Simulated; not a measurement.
# Ta2Bi2O: a trial structure relaxed, part 4 of 4

Where does this trial cell of Ta2Bi2O go when cell and atoms are let free?

DFT PBE, scalar-relativistic, plane waves, PAW. The steps go on from the part before.

**7. Final relaxation**

The end of the coarse run is made exact in the group found at a tolerance of 0.06 Å and reduced to its primitive cell.

input.yaml

```yaml
crystal:
  lattice:
    - [5.2951931678, 0.0, 0.0]
    - [-2.6475965839, 4.5857718012, 0.0]
    - [0.0, 0.0, 6.3731332828]
  atoms:
    - { symbol: Ta, position: [0.0, 0.0, 0.2010663241] }
    - { symbol: Ta, position: [0.0, 0.0, 0.7989336759] }
    - { symbol: Bi, position: [0.3333333333, 0.6666666667, 0.0] }
    - { symbol: Bi, position: [0.6666666667, 0.3333333333, 0.0] }
    - { symbol: O, position: [0.0, 0.0, 0.5] }
basis:
  ecutwfc: 420
kpoints:
  mp_grid: { grid: [12, 12, 6] }
hamiltonian:
  xc: pbe
scf:
  occupations: { method: gaussian, width: 0.1 }
output:
  forces: true
  stress: true
  eigenvalues: true
relax:
  adjacent_minimum: "off"
  f_tol: 0.01
  max_steps: 80
  cell: { stress_tol: 0.05 }
```

Started as:

```
> dft run input.yaml --threads 1 --pin off --max-ram 2560MiB --backend cpu --events-out ev --progress --plain --runs-dir out
```

The program printed:

```text
Warning: RAYON_NUM_THREADS=1 ignored (pool sized by the plan → 1); use --threads N
Engine: dft, x86_64-unknown-linux-gnu
Pseudopotentials: kind: paw
Pseudopotential: Ta, paw, valence charge 13, recommended cutoff 420 eV (normal), Ta.paw
Pseudopotential: Bi, paw, valence charge 15, recommended cutoff 420 eV (normal), Bi.paw
Pseudopotential: O, paw, valence charge 6, recommended cutoff 420 eV (normal), O.paw
Functional definition: PBE
  parameter kappa = 0.804
  parameter beta = 0.06672455060314922
  exchange = pbe_x(kappa = kappa, mu = beta*pi^2/3)
  correlation = pbe_c(beta = beta)
Crystal: 5 atoms, lattice volume = 154.756 Å³
Basis set: ecut = 420 eV, 3015 PW (Γ), exchange–correlation on 72×72×90 points (8 copies of the dense FFT grid, shifted against one another)
Bands: 38, of which v1, the nominal top of the filled ones, is band 31 counted from 1 (30 counted from 0)
Symmetry: 24 space group operations
Space group: P6/mmm (ITA 191), of the structure as read, at distance tolerance 5.4e-5 Å
k-points: 76 of 864
Non-local potential: Ta, projectors of the file, l = 0: 3, l = 1: 2, l = 2: 2, l = 3: 1
Non-local potential: Bi, projectors of the file, l = 0: 2, l = 1: 2, l = 2: 2, l = 3: 2
Non-local potential: O, projectors of the file, l = 0: 2, l = 1: 2, l = 2: 1
PAW form: soft (Blöchl's): semilocal exchange-correlation on the pseudo side does not see the compensation charge
PAW one-centre angular grid: Ta, 590 points (default); XC on 64 Gauss nodes
PAW one-centre angular grid: Bi, 590 points (default); XC on 64 Gauss nodes
PAW one-centre angular grid: O, 110 points (default); XC on 64 Gauss nodes
Initial density: superposition of atomic densities (neutral atoms: chi_scale 0, normalization atom), corrected by the library's trained network
Initial wavefunctions: pseudopotential atomic-orbital guess
Functional: x = pbe(κ = 0.804, μ = 0.2195149727645171), c = pbe(β = 0.06672455060314922)
SCF iter   1: F=—  HF=-45220.551865 eV  |F-HF|=—  |Δ(HF+E_count)|=         —  Δρ=5.96e-3  dr2=9.59e-2  ethr=1.77e-3  ⟨swp⟩=6.5  Hψ=11940  notcnv=0
preconditioner: auto → LDOS  [metal: Δε(μ)=0.012 eV  Ē_g=6.061 eV  σ=0.100 eV  W_gap=0.07  n_scr=22 (ndim 8)  ℏωp=14.6 eV  f_vac=0.186  D(μ)=6.05/eV (n_scr^D=52)  β→1.0]
SCF iter   2: F=—  HF=-45220.542547 eV  |F-HF|=—  |Δ(HF+E_count)|=   9.32e-3  Δρ=1.97e-3  dr2=4.39e-3  ethr=1.55e-4  ⟨swp⟩=2.1  Hψ=4362  notcnv=0  defer=32
SCF iter   3: F=—  HF=-45220.543230 eV  |F-HF|=—  |Δ(HF+E_count)|=   6.83e-4  Δρ=4.99e-4  dr2=4.26e-4  ethr=7.08e-6  ⟨swp⟩=2.0  Hψ=5003  notcnv=0  defer=32
SCF iter   4: F=—  HF=-45220.543222 eV  |F-HF|=—  |Δ(HF+E_count)|=   7.41e-6  Δρ=1.44e-4  dr2=3.82e-5  ethr=6.88e-7  ⟨swp⟩=2.0  Hψ=3471  notcnv=0  defer=32
SCF iter   5: F=—  HF=-45220.543107 eV  |F-HF|=—  |Δ(HF+E_count)|=   1.15e-4  Δρ=4.60e-5  dr2=2.44e-6  ethr=6.17e-8  ⟨swp⟩=2.1  Hψ=4989  notcnv=0  defer=31
SCF iter   6: F=—  HF=-45220.543107 eV  |F-HF|=—  |Δ(HF+E_count)|=   3.50e-7  Δρ=1.35e-5  dr2=2.30e-7  ethr=3.94e-9  ⟨swp⟩=2.1  Hψ=4981  notcnv=0  defer=30
SCF iter   7: F=-45220.543107 eV  HF=-45220.543107 eV  |F-HF|=3.30e-9  |Δ(HF+E_count)|=   4.96e-8  Δρ=3.89e-6  dr2=1.14e-8  ethr=1.61e-10  ⟨swp⟩=10.8  Hψ=13295  notcnv=0
SCF 1 converged in 7 iterations: F = -45220.543107 eV  dr2 = 1.14e-8
relax step   1: F+E_penalty+E_count = -45220.54310749 eV  Δ(F+E_penalty+E_count) = +0.000e0 eV  max|allowed force component| = 6.170e-2 eV/Å  Δτ_max = 0.0000 Å  P = +0.500 GPa  Ω = 154.756 Å³  (7 SCF iters, dr2 threshold 1.00e-7 eV, accepted)
Crystal: 5 atoms, lattice volume = 155.132 Å³
Basis set: ecut = 420 eV, 3039 PW (Γ), exchange–correlation on 72×72×90 points (8 copies of the dense FFT grid, shifted against one another)
Initial density: handed on by an earlier stage of this run
Initial wavefunctions: those handed on with the density
iter 1 solved again at ethr=4.13e-5 eV; its pass at ethr=3.10e-3 eV (dr2=2.56e-2 eV) is discarded
SCF iter   1: F=—  HF=-45220.561428 eV  |F-HF|=—  |Δ(HF+E_count)|=         —  Δρ=2.99e-3  dr2=2.38e-2  ethr=4.13e-5  ⟨swp⟩=1.5  Hψ=14580  notcnv=0
preconditioner: auto → LDOS  [metal: Δε(μ)=0.012 eV  Ē_g=6.017 eV  σ=0.100 eV  W_gap=0.07  n_scr=22 (ndim 8)  ℏωp=14.6 eV  f_vac=0.185  D(μ)=5.76/eV (n_scr^D=52)  β→1.0]
SCF iter   2: F=—  HF=-45220.557394 eV  |F-HF|=—  |Δ(HF+E_count)|=   4.03e-3  Δρ=1.93e-3  dr2=6.10e-3  ethr=3.85e-5  ⟨swp⟩=2.0  Hψ=5132  notcnv=0
SCF iter   3: F=—  HF=-45220.556717 eV  |F-HF|=—  |Δ(HF+E_count)|=   6.77e-4  Δρ=3.46e-4  dr2=3.23e-4  ethr=9.84e-6  ⟨swp⟩=2.0  Hψ=5103  notcnv=0
SCF iter   4: F=—  HF=-45220.556610 eV  |F-HF|=—  |Δ(HF+E_count)|=   1.07e-4  Δρ=1.03e-4  dr2=1.90e-5  ethr=5.22e-7  ⟨swp⟩=2.0  Hψ=4444  notcnv=0
SCF iter   5: F=—  HF=-45220.556614 eV  |F-HF|=—  |Δ(HF+E_count)|=   4.13e-6  Δρ=2.40e-5  dr2=7.60e-7  ethr=3.06e-8  ⟨swp⟩=2.0  Hψ=3873  notcnv=0
SCF iter   6: F=-45220.556615 eV  HF=-45220.556615 eV  |F-HF|=1.99e-8  |Δ(HF+E_count)|=   3.10e-7  Δρ=5.48e-6  dr2=2.43e-8  ethr=8.06e-10  ⟨swp⟩=7.3  Hψ=13077  notcnv=0
SCF 2 converged in 6 iterations: F = -45220.556615 eV  dr2 = 2.43e-8
relax step   2: F+E_penalty+E_count = -45220.55661466 eV  Δ(F+E_penalty+E_count) = -1.351e-2 eV  max|allowed force component| = 1.023e-1 eV/Å  Δτ_max = 0.0158 Å  P = +0.069 GPa  Ω = 155.132 Å³  energy of the carried Pulay correction = -2.415e-4 eV  (6 SCF iters, dr2 threshold 5.00e-7 eV, accepted)
Crystal: 5 atoms, lattice volume = 155.264 Å³
iter 1 solved again at ethr=6.93e-7 eV; its pass at ethr=3.10e-3 eV (dr2=4.30e-4 eV) is discarded
SCF iter   1: F=—  HF=-45220.557052 eV  |F-HF|=—  |Δ(HF+E_count)|=         —  Δρ=4.60e-4  dr2=4.88e-4  ethr=6.93e-7  ⟨swp⟩=2.0  Hψ=13626  notcnv=0
preconditioner: auto → LDOS  [metal: Δε(μ)=0.007 eV  Ē_g=5.992 eV  σ=0.100 eV  W_gap=0.04  n_scr=22 (ndim 8)  ℏωp=14.6 eV  f_vac=0.187  D(μ)=5.72/eV (n_scr^D=52)  β→1.0]
SCF iter   2: F=—  HF=-45220.556875 eV  |F-HF|=—  |Δ(HF+E_count)|=   1.77e-4  Δρ=2.75e-4  dr2=1.00e-4  ethr=6.93e-7  ⟨swp⟩=2.0  Hψ=5104  notcnv=0
SCF iter   3: F=—  HF=-45220.556875 eV  |F-HF|=—  |Δ(HF+E_count)|=   1.93e-7  Δρ=5.65e-5  dr2=6.99e-6  ethr=1.62e-7  ⟨swp⟩=2.0  Hψ=5246  notcnv=0
SCF iter   4: F=-45220.556874 eV  HF=-45220.556874 eV  |F-HF|=5.52e-8  |Δ(HF+E_count)|=   6.54e-7  Δρ=1.96e-5  dr2=4.42e-7  ethr=8.06e-10  ⟨swp⟩=4.3  Hψ=14011  notcnv=0
SCF 3 converged in 4 iterations: F = -45220.556874 eV  dr2 = 4.42e-7
relax step   3: F+E_penalty+E_count = -45220.55687424 eV  Δ(F+E_penalty+E_count) = -2.596e-4 eV  max|allowed force component| = 1.161e-2 eV/Å  Δτ_max = 0.0032 Å  P = +0.002 GPa  Ω = 155.264 Å³  energy of the carried Pulay correction = -3.259e-4 eV  (4 SCF iters, dr2 threshold 5.00e-7 eV, accepted)
Crystal: 5 atoms, lattice volume = 155.222 Å³
iter 1 solved again at ethr=2.14e-8 eV; its pass at ethr=3.10e-3 eV (dr2=1.33e-5 eV) is discarded
SCF iter   1: F=—  HF=-45220.556965 eV  |F-HF|=—  |Δ(HF+E_count)|=         —  Δρ=7.21e-5  dr2=1.22e-5  ethr=2.14e-8  ⟨swp⟩=2.0  Hψ=13631  notcnv=0
preconditioner: auto → LDOS  [metal: Δε(μ)=0.006 eV  Ē_g=5.992 eV  σ=0.100 eV  W_gap=0.04  n_scr=22 (ndim 8)  ℏωp=14.6 eV  f_vac=0.187  D(μ)=5.74/eV (n_scr^D=52)  β→1.0]
SCF iter   2: F=—  HF=-45220.556897 eV  |F-HF|=—  |Δ(HF+E_count)|=   6.74e-5  Δρ=2.76e-5  dr2=4.88e-7  ethr=1.97e-8  ⟨swp⟩=2.0  Hψ=5095  notcnv=0
SCF iter   3: F=—  HF=-45220.556908 eV  |F-HF|=—  |Δ(HF+E_count)|=   1.09e-5  Δρ=1.04e-5  dr2=2.20e-7  ethr=7.87e-10  ⟨swp⟩=2.0  Hψ=5263  notcnv=0
SCF iter   4: F=—  HF=-45220.556908 eV  |F-HF|=—  |Δ(HF+E_count)|=   1.96e-8  Δρ=2.95e-6  dr2=9.37e-9  ethr=3.55e-10  ⟨swp⟩=2.0  Hψ=3647  notcnv=0
SCF iter   5: F=-45220.556908 eV  HF=-45220.556908 eV  |F-HF|=1.96e-10  |Δ(HF+E_count)|=   1.28e-9  Δρ=7.13e-7  dr2=7.12e-10  ethr=1.36e-11  ⟨swp⟩=5.1  Hψ=10037  notcnv=0
SCF 4 converged in 5 iterations: F = -45220.556908 eV  dr2 = 7.12e-10
relax step   4: F+E_penalty+E_count = -45220.55690820 eV  Δ(F+E_penalty+E_count) = -3.395e-5 eV  max|allowed force component| = 2.130e-3 eV/Å  Δτ_max = 0.0003 Å  P = +0.007 GPa  Ω = 155.222 Å³  energy of the carried Pulay correction = -2.990e-4 eV  (5 SCF iters, dr2 threshold 8.42e-9 eV, accepted)
Initial wavefunctions: pseudopotential atomic-orbital guess (no wavefunctions were taken with the density)
iter 1 solved again at ethr=3.86e-7 eV; its pass at ethr=3.10e-3 eV (dr2=2.40e-4 eV) is discarded
SCF iter   1: F=—  HF=-45220.555979 eV  |F-HF|=—  |Δ(HF+E_count)|=         —  Δρ=1.16e-4  dr2=7.54e-7  ethr=3.86e-7  ⟨swp⟩=4.0  Hψ=20034  notcnv=0
preconditioner: auto → LDOS  [metal: Δε(μ)=0.006 eV  Ē_g=5.993 eV  σ=0.100 eV  W_gap=0.04  n_scr=22 (ndim 8)  ℏωp=14.6 eV  f_vac=0.187  D(μ)=5.74/eV (n_scr^D=52)  β→1.0]
SCF iter   2: F=—  HF=-45220.557160 eV  |F-HF|=—  |Δ(HF+E_count)|=   1.18e-3  Δρ=1.31e-5  dr2=2.08e-7  ethr=1.22e-9  ⟨swp⟩=3.0  Hψ=6053  notcnv=0
SCF iter   3: F=—  HF=-45220.557160 eV  |F-HF|=—  |Δ(HF+E_count)|=   9.85e-8  Δρ=3.50e-6  dr2=1.06e-8  ethr=3.36e-10  ⟨swp⟩=2.0  Hψ=4680  notcnv=0
SCF iter   4: F=—  HF=-45220.557160 eV  |F-HF|=—  |Δ(HF+E_count)|=   1.99e-7  Δρ=1.16e-6  dr2=3.09e-9  ethr=1.71e-11  ⟨swp⟩=2.1  Hψ=5130  notcnv=0
SCF iter   5: F=—  HF=-45220.557160 eV  |F-HF|=—  |Δ(HF+E_count)|=   2.20e-9  Δρ=5.58e-7  dr2=4.59e-10  ethr=4.98e-12  ⟨swp⟩=2.1  Hψ=4901  notcnv=0
SCF iter   6: F=-45220.557160 eV  HF=-45220.557160 eV  |F-HF|=5.09e-11  |Δ(HF+E_count)|=  3.20e-10  Δρ=1.25e-7  dr2=3.66e-11  ethr=1.00e-12  ⟨swp⟩=5.2  Hψ=13632  notcnv=0
SCF 5 converged in 6 iterations: F = -45220.557160 eV  dr2 = 3.66e-11
relax step   5: F+E_penalty+E_count = -45220.55716014 eV  Δ(F+E_penalty+E_count) = -2.519e-4 eV  max|allowed force component| = 1.933e-3 eV/Å  Δτ_max = 0.0000 Å  P = +0.010 GPa  Ω = 155.222 Å³  stress off target by 1.11e-2 GPa  SCF on the basis re-selected at this cell (its energy is not comparable with the rows above)  (6 SCF iters)
basis re-selected at this cell: Δ(F+E_penalty+E_count) = -2.519e-4 eV, ΔP = +0.002 GPa vs the last step (what re-selecting the basis moved, of the pressure what is left beyond the Pulay correction that the steps carried, after the strain that the cell walked since its last selection, with what the two solves' SCF thresholds leave and, on support functions, any second-order correction that the steps lacked; it is no measure of the basis error at this ecutwfc). This SCF's stress stands 1.11e-2 GPa from its target on what of the cell is left free (relax.cell.stress_tol is 5.00e-2 GPa) and its largest allowed force component is 1.93e-3 eV/Å (relax.f_tol is 1.00e-2 eV/Å): within both
SCF converged after 6 iterations
Free energy (F): -45220.557160 eV
Harris-Foulkes:  -45220.557160 eV  (|F-HF|=5.09e-11)
Internal energy: -45220.528457 eV  (E = F + TS)
E sigma→0 (E₀):  -45220.542808 eV
Entropy (-TS):   -0.028703 eV (-5.741 meV/atom)
Fermi energy:    8.624080 eV
--- Per-component energies (eV) ---
  E_band       = -774.331638
  E_kinetic    = 1506.009725
  E_local      = -6976.900326  (includes V_loc(G=0)·N_el)
  E_nonlocal   = 1197.744345
  E_hartree    = 2557.586067
  E_xc         = -807.740494
  E_vxc        = -783.347471  (∫ρ·V_xc dr)
  E_paw        = -38277.555827  (= ΣΔE_a)
  E_vpaw       = -833.012272  (= ΣTr[D̂ρ^β])
  E_aug_tail   = 0.001800  (compensation charges beyond the density's cutoff)
  E_ewald      = -4419.673746
  E_smearing   = -0.028703  (= −TS)
  E_closure    = -0.000000  (closes the sum)
  Σ components = -45220.557160   (vs F -45220.557160, Δ=0.00e0)
--- Forces (eV/Å), atoms counted from 1 ---
  atom   1  Ta    -0.00000000    -0.00000000     0.00193281
  atom   2  Ta     0.00000000     0.00000000    -0.00193281
  atom   3  Bi     0.00000000     0.00000000     0.00000000
  atom   4  Bi     0.00000000    -0.00000000    -0.00000000
  atom   5  O      0.00000000    -0.00000000     0.00000000
  max |Σ_I F_I| component: 3.70e-17 eV/Å
--- Stress (GPa, compression-positive) ---
        0.008707       0.000000       0.000000
        0.000000       0.008707      -0.000000
        0.000000      -0.000000       0.011095
  P = ⅓ Tr σ = 0.0095 GPa (0.095 kbar)
--- Band table (eV; the first three rows and the last of 76) ---
  k-point 0: bands = ["-60.2399", "-60.1692", "-27.2557", "-26.7695", "-26.7695", "-26.6658", "-26.6658", "-26.3648", "-14.4566", "-14.4566", "-14.3799", "-14.3345", "-14.3345", "-14.2976", "-14.2976", "-14.2097", "-14.2097", "-14.1432", "-10.9742", "-4.3625", "0.1040", "2.0910", "3.2370", "3.2370", "4.4897", "4.4962", "4.4962", "6.6529", "6.6529", "7.7618", "8.2018", "8.8117", "8.8117", "9.9994", "10.5522", "10.5522", "10.7038", "10.7038"]
  k-point 1: bands = ["-60.2398", "-60.1693", "-27.2369", "-26.7687", "-26.7687", "-26.6667", "-26.6667", "-26.3879", "-14.4566", "-14.4566", "-14.3798", "-14.3345", "-14.3345", "-14.2976", "-14.2976", "-14.2098", "-14.2098", "-14.1432", "-10.9379", "-4.3659", "0.1048", "1.8089", "3.2843", "3.2843", "4.4258", "4.5016", "4.5016", "6.5184", "6.5184", "8.2323", "8.3802", "8.7733", "8.7733", "9.9624", "10.5353", "10.5353", "10.7314", "10.7314"]
  k-point 2: bands = ["-60.2396", "-60.1695", "-27.1960", "-26.7670", "-26.7670", "-26.6685", "-26.6685", "-26.4374", "-14.4565", "-14.4565", "-14.3798", "-14.3345", "-14.3345", "-14.2976", "-14.2976", "-14.2097", "-14.2097", "-14.1432", "-10.8639", "-4.3735", "0.1063", "1.3259", "3.3878", "3.3878", "4.3083", "4.5125", "4.5125", "6.2537", "6.2537", "8.6833", "8.6998", "8.6998", "9.2233", "9.8912", "10.5209", "10.5209", "10.7830", "10.7830"]
  k-point 75: bands = ["-60.2395", "-60.1696", "-27.1732", "-26.7666", "-26.7666", "-26.6698", "-26.6698", "-26.4643", "-14.5943", "-14.4545", "-14.4545", "-14.3508", "-14.2723", "-14.2723", "-14.1949", "-14.1828", "-14.1828", "-14.1489", "-10.8245", "-2.6983", "-2.6983", "0.8964", "3.0720", "3.3632", "3.3632", "6.3623", "6.3623", "6.5817", "6.5817", "7.8315", "8.4897", "8.4897", "9.8016", "9.8016", "9.9637", "10.3721", "10.3721", "10.7601"]
--- Relaxed structure (4 steps of the walk, 4 accepted, 1 SCFs on fresh bases) ---
  F+E_penalty+E_count = -45220.55716014 eV   max|allowed force component| = 1.933e-3 eV/Å   (the final SCF, on the basis selected at the relaxed cell)
  cell:  # Å, volume = 155.2220 Å³
    - [5.27147504219163, 5.065340091019389e-34, -1.5829187784435592e-33]
    - [-2.635737521095815, 4.565231301953598, 7.983136285930774e-34]
    - [-1.9813589632143266e-33, 9.525764246222743e-36, 6.449981010122588]
  atoms:
    - { symbol: Ta, position: [2.1681801178126475e-34, 2.5898733092653267e-35, 0.20299702832459177] }
    - { symbol: Ta, position: [1.6807912471001119e-34, 3.639821948156677e-35, 0.797002971675408] }
    - { symbol: Bi, position: [0.33333333333333326, 0.6666666666666666, 9.696882379419259e-20] }
    - { symbol: Bi, position: [0.6666666666666666, 0.33333333333333326, 9.69688237941926e-20] }
    - { symbol: O, position: [1.1780988796581745e-34, -7.20964732038728e-35, 0.4999999999999999] }
```

Wall time 3 min (1 thread of AMD EPYC (Zen 3), shared host); peak memory 0.66 GiB.

Relaxation path:

```
step  E - E(step 1) (eV/cell)  largest force component (eV/Å)  pressure (GPa)  volume (Å³)
   1                   0.0000                          0.0617            0.50       154.76
   2                  -0.0135                          0.1023            0.07       155.13
   3                  -0.0138                          0.0116            0.00       155.26
   4                  -0.0138                          0.0021            0.01       155.22
   5                  -0.0141                          0.0019            0.01       155.22
```

Step 1 is the start. Step 5 repeats the geometry before it on a plane-wave basis chosen anew for that cell, so its energy need not be comparable with the rows above.

|  | before | after | change |
| --- | --- | --- | --- |
| a (Å) | 5.295 | 5.271 | -0.4 % |
| b (Å) | 5.295 | 5.271 | -0.4 % |
| c (Å) | 6.373 | 6.450 | +1.2 % |
| volume (Å³/atom) | 30.95 | 31.04 | +0.3 % |
| shortest distance (Å) | 1.905 | 1.916 | +0.6 % |
| space group (0.01 Å) | P6/mmm | P6/mmm | same |

Forces and stress were held to the start's 24 operations: a distortion of lower symmetry was not tested.

**8. Changing settings: mp_grid.grid [15, 15, 8]**

input.yaml

```yaml
crystal:
  lattice:
    - [5.2714750422, 0.0, 0.0]
    - [-2.6357375211, 4.565231302, 0.0]
    - [0.0, 0.0, 6.4499810101]
  atoms:
    - { symbol: Ta, position: [0.0, 0.0, 0.2029970283] }
    - { symbol: Ta, position: [0.0, 0.0, 0.7970029717] }
    - { symbol: Bi, position: [0.3333333333, 0.6666666667, 0.0] }
    - { symbol: Bi, position: [0.6666666667, 0.3333333333, 0.0] }
    - { symbol: O, position: [0.0, 0.0, 0.5] }
basis:
  ecutwfc: 420
kpoints:
  mp_grid: { grid: [15, 15, 8] }
hamiltonian:
  xc: pbe
scf:
  occupations: { method: gaussian, width: 0.1 }
output:
  forces: true
  eigenvalues: true
  stress: true
```

Started as:

```
> dft run input.yaml --threads 1 --pin off --max-ram 2560MiB --backend cpu --events-out ev --progress --plain --runs-dir out
```

The program printed, cut to the lines that bear on the results:

```text
Warning: RAYON_NUM_THREADS=1 ignored (pool sized by the plan → 1); use --threads N
[...]
Pseudopotentials: kind: paw
Pseudopotential: Ta, paw, valence charge 13, recommended cutoff 420 eV (normal), Ta.paw
Pseudopotential: Bi, paw, valence charge 15, recommended cutoff 420 eV (normal), Bi.paw
Pseudopotential: O, paw, valence charge 6, recommended cutoff 420 eV (normal), O.paw
Functional definition: PBE
[...]
Crystal: 5 atoms, lattice volume = 155.222 Å³
[...]
  atom   2  Ta     0.00000000     0.00000000     0.11246296
  atom   3  Bi     0.00000000     0.00000000     0.00000000
  atom   4  Bi     0.00000000    -0.00000000     0.00000000
  atom   5  O      0.00000000     0.00000000     0.00000000
[...]
--- Stress (GPa, compression-positive) ---
        0.210993       0.000000       0.000000
        0.000000       0.210993       0.000000
        0.000000       0.000000      -0.656152
  P = ⅓ Tr σ = -0.0781 GPa (-0.781 kbar)
--- Band table (eV; the first three rows and the last of 135) ---
[...]
```

It took 56 s on 1 thread of AMD EPYC (Zen 3), shared host; peak memory 0.79 GiB.

```tsv
run	ending	energy change	pressure (GPa)	gap (eV)	force (eV/Å)	cycles	time
step 7	converged	0	0.0	0.00	0.00	-	3 min
variant	converged	-1.1 meV/atom	-0.1	0.00	0.11	7	56 s
```

Changing the k-point mesh moves the energy by -1.1 meV/atom, and the largest force goes from 0.00 to 0.11 eV/Å. The energy is not variational in the mesh, so the sign tells nothing.

**9. Results**

The summary covers parts 1 to 4. Changes of volume or cell count from the first structure of part 1.

| quantity | value |
| --- | --- |
| symmetry at the end (tolerance 0.05 Å) | space group P6/mmm (No. 191) |
| conventional cell | a = 5.271 Å, b = 5.271 Å, c = 6.450 Å, α = 90.00°, β = 90.00°, γ = 120.00° |
| volume | 31.04 Å³/atom |
| energy over the elements (uncorrected; H, N, O, F and Cl as molecules) | +0.41 eV/atom |
| gap on the mesh | none (metal) |

In words: The symmetry goes from space group P6mm (No. 183) to space group P6/mmm (No. 191), and the volume per atom grows by 30.0 % from the first guess. With a positive formation energy it can't be a ground state. No finished test with a distortion of lower symmetry is shown, so the end may be a saddle point. The runs treat Bi, Ta without spin-orbit coupling. Other magnetic orders were not searched.
